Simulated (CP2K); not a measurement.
# LiBr (SMILES [Li][Br]) at PBE/TZV2P-MOLOPT-PBE-GTH (core potential), part 2 of 2

CP2K 2026.2. Earlier steps stand in the parts before.

### Step 3. The distorted shape at the same level

molecule.xyz reads:

```xyz
2

Li    -1.835319     0.585506    -0.954210
Br     0.939700    -0.337900     0.480100
```

gas.inp reads:

```
&GLOBAL
  PROJECT gas
  RUN_TYPE ENERGY
  PRINT_LEVEL MEDIUM
&END GLOBAL

&FORCE_EVAL
  METHOD QUICKSTEP
  &DFT
    BASIS_SET_FILE_NAME BASIS_MOLOPT_UZH
    POTENTIAL_FILE_NAME POTENTIAL_UZH
    CHARGE 0
    MULTIPLICITY 1
    # Quickstep
    &QS
      METHOD GPW
      EPS_DEFAULT 1.0E-10
    &END QS
    &MGRID
      CUTOFF 400
      REL_CUTOFF 50
      NGRIDS 4
    &END MGRID
    # isolated system
    &POISSON
      PERIODIC NONE
      POISSON_SOLVER MULTIPOLE
    &END POISSON
    # self-consistent field
    &SCF
      SCF_GUESS ATOMIC
      EPS_SCF 1.0E-06
      MAX_SCF 150
      ADDED_MOS 5
      &DIAGONALIZATION
        ALGORITHM STANDARD
      &END DIAGONALIZATION
      &MIXING
        METHOD PULAY_MIXING
        ALPHA 0.3
        NBUFFER 4
      &END MIXING
    &END SCF
    &XC
      &XC_FUNCTIONAL PBE
      &END XC_FUNCTIONAL
    &END XC
    # extra output
    &PRINT
      &MOMENTS
        PERIODIC F
        REFERENCE COM
        MAX_MOMENT 1
      &END MOMENTS
      &MO ON
        ENERGIES T
        OCCUPATION_NUMBERS T
        NDIGITS 6
        &EACH
          QS_SCF 0
        &END EACH
        ADD_LAST NUMERIC
      &END MO
      &HIRSHFELD OFF
      &END HIRSHFELD
    &END PRINT
  &END DFT
  # atoms, cell and kinds
  &SUBSYS
    &CELL
      ABC [angstrom] 12.2 10.3 10.8
      PERIODIC NONE
    &END CELL
    &TOPOLOGY
      COORD_FILE_NAME molecule.xyz
      COORD_FILE_FORMAT XYZ
      &CENTER_COORDINATES
      &END CENTER_COORDINATES
    &END TOPOLOGY
    &KIND Li
      BASIS_SET TZV2P-MOLOPT-PBE-GTH-q3
      POTENTIAL GTH-PBE-q3
    &END KIND
    &KIND Br
      BASIS_SET TZV2P-MOLOPT-PBE-GTH-q7
      POTENTIAL GTH-PBE-q7
    &END KIND
  &END SUBSYS
&END FORCE_EVAL
```

On the command line:

```sh
$ OMP_NUM_THREADS=1 cp2k.psmp -i gas.inp -o gas.out
```

Standard output:

```text
CP2K| version string:                                       CP2K version 2026.2
 CP2K| Input file name                                                   gas.inp

 GLOBAL| Basis set file name                                    BASIS_MOLOPT_UZH
 GLOBAL| Potential file name                                       POTENTIAL_UZH
 GLOBAL| Coordinate file name                                       molecule.xyz
 GLOBAL| Method name                                                        CP2K
 GLOBAL| Project name                                                        gas
 GLOBAL| Run type                                                         ENERGY
 GLOBAL| FFT library                                                       FFTW3
 GLOBAL| Diagonalization library                                       ScaLAPACK
 GLOBAL| Global print level                                               MEDIUM
 GLOBAL| Total number of message passing processes                             1
 GLOBAL| Number of threads for this process                                    1
 GLOBAL| CPU model name                                                  UNKNOWN

 CELL| Volume [angstrom^3]:                                          1357.128000
 CELL| Vector a [angstrom]:      12.200     0.000     0.000   |a| =    12.200000
 CELL| Vector b [angstrom]:       0.000    10.300     0.000   |b| =    10.300000
 CELL| Vector c [angstrom]:       0.000     0.000    10.800   |c| =    10.800000
 CELL| Angle (b,c), alpha [degree]:                                    90.000000
 CELL| Angle (a,c), beta  [degree]:                                    90.000000
 CELL| Angle (a,b), gamma [degree]:                                    90.000000
 CELL| Numerically orthorhombic:                                             YES
 CELL| Periodicity                                                          NONE

 GENERATE|  Preliminary Number of Bonds generated:                             0
 GENERATE|  Achieved consistency in connectivity generation.

 PW_GRID| Information for grid number                                          1
 PW_GRID| Cutoff [a.u.]                                                     21.4
 PW_GRID| spherical cutoff:                                                   NO
 PW_GRID|   Bounds   1              0      49                Points:          50
 PW_GRID|   Bounds   2              0      49                Points:          50
 PW_GRID|   Bounds   3              0      49                Points:          50
 PW_GRID| Volume element (a.u.^3)  0.7327E-01     Volume (a.u.^3)      9158.3538
 PW_GRID| Grid span                                                    HALFSPACE

 DFT| Spin restricted Kohn-Sham (RKS) calculation                            RKS
 DFT| Multiplicity                                                             1
 DFT| Number of spin states                                                    1
 DFT| Charge                                                                   0
 DFT| Self-interaction correction (SIC)                                       NO
 DFT| Cutoffs: density                                              1.000000E-10
 DFT|          gradient                                             1.000000E-10
 DFT|          tau                                                  1.000000E-10
 DFT|          cutoff_smoothing_range                               0.000000E+00
 DFT| XC density smoothing                                                  NONE
 DFT| XC derivatives                                                          PW

 FUNCTIONAL| PBE:

 QS| Method:                                                                 GPW
 QS| Density plane wave grid type                        NON-SPHERICAL FULLSPACE
 QS| Number of grid levels:                                                    4
 QS| Density cutoff [a.u.]:                                                200.0
 QS| Multi grid cutoff [a.u.]: 1) grid level                               200.0
 QS|                           2) grid level                                66.7
 QS|                           3) grid level                                22.2
 QS|                           4) grid level                                 7.4
 QS| Grid level progression factor:                                          3.0
 QS| Relative density cutoff [a.u.]:                                        25.0
 QS| Interaction thresholds: eps_pgf_orb:                                1.0E-05
 QS|                         eps_filter_matrix:                          0.0E+00
 QS|                         eps_core_charge:                            1.0E-12
 QS|                         eps_rho_gspace:                             1.0E-10
 QS|                         eps_rho_rspace:                             1.0E-10
 QS|                         eps_gvg_rspace:                             1.0E-05
 QS|                         eps_ppl:                                    1.0E-02
 QS|                         eps_ppnl:                                   1.0E-07

 ATOMIC KIND INFORMATION

  1. Atomic kind: Li                                    Number of atoms:       1

     Orbital Basis Set                                   TZV2P-MOLOPT-PBE-GTH-q3

       Number of orbital shell sets:                                           1
       Number of orbital shells:                                               7
       Number of primitive Cartesian functions:                                5
[... 107 lines left out ...]
  Step     Update method      Time    Convergence         Total energy    Change
[... 1 line left out ...]
  Decoupling Energy:                                               0.0000047994
[... 1 line left out ...]
  Decoupling Energy:                                               0.0001016995
[... 1 line left out ...]
  Decoupling Energy:                                               0.0011891458
[... 1 line left out ...]
  Decoupling Energy:                                               0.0014997529
[... 1 line left out ...]
  Decoupling Energy:                                               0.0018979140
[... 1 line left out ...]
  Decoupling Energy:                                               0.0020456794
[... 1 line left out ...]
  Decoupling Energy:                                               0.0021513633
[... 1 line left out ...]
  Decoupling Energy:                                               0.0021844023
[... 1 line left out ...]
  Decoupling Energy:                                               0.0022342843
[... 1 line left out ...]
  Decoupling Energy:                                               0.0022281345
[... 1 line left out ...]
  Decoupling Energy:                                               0.0022430977
[... 1 line left out ...]
  Decoupling Energy:                                               0.0022429608
[... 1 line left out ...]
  Decoupling Energy:                                               0.0022432115
[... 1 line left out ...]
  Decoupling Energy:                                               0.0022427170
[... 1 line left out ...]
  Decoupling Energy:                                               0.0022423743
[... 1 line left out ...]
  Decoupling Energy:                                               0.0022420677
[... 1 line left out ...]
  Decoupling Energy:                                               0.0022418993
[... 1 line left out ...]
  Decoupling Energy:                                               0.0022418224
[... 1 line left out ...]
  Decoupling Energy:                                               0.0022417430
[... 1 line left out ...]
  Decoupling Energy:                                               0.0022417380
[... 1 line left out ...]
  Decoupling Energy:                                               0.0022417263
[... 1 line left out ...]
  Decoupling Energy:                                               0.0022417254
[... 2 lines left out ...]
  *** SCF run converged in    22 steps ***

  Electronic density on regular grids:        -10.0000000000       -0.0000000000
  Core density on regular grids:                9.9999999984       -0.0000000016
  Total charge density on r-space grids:       -0.0000000016
  Total charge density g-space grids:          -0.0000000016

  Overlap energy of the core charge distribution:               0.00000000000000
  Self energy of the core charge distribution:                -33.97214032479733
  Core Hamiltonian energy:                                      6.35648431979671
  Hartree energy:                                              11.13308197305568
  Exchange-correlation energy:                                 -4.40115118364736

  Total energy:                                               -20.88372521559231

 MO| EIGENVALUES AND OCCUPATION NUMBERS
 MO|
 MO|  Index      Eigenvalue [a.u.]        Eigenvalue [eV]             Occupation
 MO|      1              -1.991416             -54.189176               2.000000
 MO|      2              -0.598375             -16.282605               2.000000
 MO|      3              -0.181327              -4.934157               2.000000
[... 6 lines of this table left out ...]
 MO|     10               0.112484               3.060837               0.000000
 MO| Sum:                                                              10.000000
 MO| E(Fermi):           -0.160351 a.u.         -4.363385 eV
 MO| Band gap:            0.055286 a.u.          1.504398 eV

 !-----------------------------------------------------------------------------!
                     Mulliken Population Analysis

 #  Atom  Element  Kind  Atomic population                           Net charge
       1     Li       1          2.344397                              0.655603
       2     Br       2          7.655603                             -0.655603
 # Total charge                             10.000000                  0.000000

 !-----------------------------------------------------------------------------!

 ELECTRIC/MAGNETIC MOMENTS
  Reference Point [Bohr]             13.73021883      8.99906350     11.34311740
  Charges
    Electronic=    -10.00000000    Core=    10.00000000    Total=     0.00000000
  Dipoles are based on the traditional operator.
  Dipole moment [Debye]
    X= -0.9566221E+01 Y=  0.3206503E+01 Z= -0.4967573E+01  Total=     11.2459339

 ENERGY| Total FORCE_EVAL ( QS ) energy [hartree]            -20.883725215592314

 MEMORY| Estimated peak process memory [MiB]                                1390

 -------------------------------------------------------------------------------
 ----                             MULTIGRID INFO                            ----
 -------------------------------------------------------------------------------
 count for grid        1:           5999          cutoff [a.u.]          200.00
 count for grid        2:           8949          cutoff [a.u.]           66.67
 count for grid        3:           3342          cutoff [a.u.]           22.22
 count for grid        4:           2215          cutoff [a.u.]            7.41
 total gridlevel count  :          20505

 -------------------------------------------------------------------------------
 -                                                                             -
 -                                T I M I N G                                  -
 -                                                                             -
 -------------------------------------------------------------------------------
 SUBROUTINE                       CALLS  ASD         SELF TIME        TOTAL TIME
                                MAXIMUM       AVERAGE  MAXIMUM  AVERAGE  MAXIMUM
 CP2K                                 1  1.0    0.205    0.205   69.783   69.783
 qs_energies                          1  2.0    0.000    0.000   68.761   68.761
 scf_env_do_scf                       1  3.0    0.000    0.000   67.722   67.722
 scf_env_do_scf_inner_loop           22  4.0    0.005    0.005   67.722   67.722
 qs_ks_update_qs_env                 22  5.0    0.000    0.000   52.436   52.436
 rebuild_ks_matrix                   22  6.0    0.000    0.000   52.434   52.434
 qs_ks_build_kohn_sham_matrix        22  7.0    0.003    0.003   52.434   52.434
 fft_wrap_pw1pw2                    401 10.1    0.008    0.008   45.486   45.486
 fft_wrap_pw1pw2_200                266 11.4    3.926    3.926   44.171   44.171
 qs_vxc_create                       22  8.0    0.001    0.001   41.729   41.729
 xc_vxc_pw_create                    22  9.0    0.334    0.334   41.728   41.728
 fft3d_s                            402 12.1   25.869   25.869   25.882   25.882
 xc_pw_derive                       132 11.0    0.001    0.001   24.347   24.347
 xc_rho_set_and_dset_create          22 10.0    0.434    0.434   23.975   23.975
 xc_pw_divergence                    22 10.0    0.001    0.001   17.285   17.285
 -------------------------------------------------------------------------------

 -------------------------------------------------------------------------------
```

It took 70 s on 1 thread of Arm Neoverse N1, shared host; peak memory 1.4 GiB.

### Step 4. Outcome

What follows sums up all 2 parts.

Level: PBE/TZV2P-MOLOPT-PBE-GTH (core potential).

| quantity | value |
| --- | --- |
| first shape: total energy | -20.93522 Eh |
| first shape: dipole moment | 6.87 D |
| first shape: HOMO energy | -5.53 eV |
| first shape: LUMO energy | -1.72 eV |
| first shape: HOMO–LUMO gap | 3.81 eV |
| distorted shape: total energy | -20.88373 Eh |
| distorted shape: dipole moment | 11.25 D |
| distorted shape: HOMO energy | -4.36 eV |
| distorted shape: LUMO energy | -2.86 eV |
| distorted shape: HOMO–LUMO gap | 1.50 eV |
| energy change with the Li1–Br2 bond stretched from 2.172 to 3.257 Å | 1.401 eV |

**Reading.** With the Li1–Br2 bond stretched from 2.172 to 3.257 Å the energy rises by 1.40 eV (32 kcal/mol). The first shape isn't relaxed at this level, so the change isn't measured from a minimum.
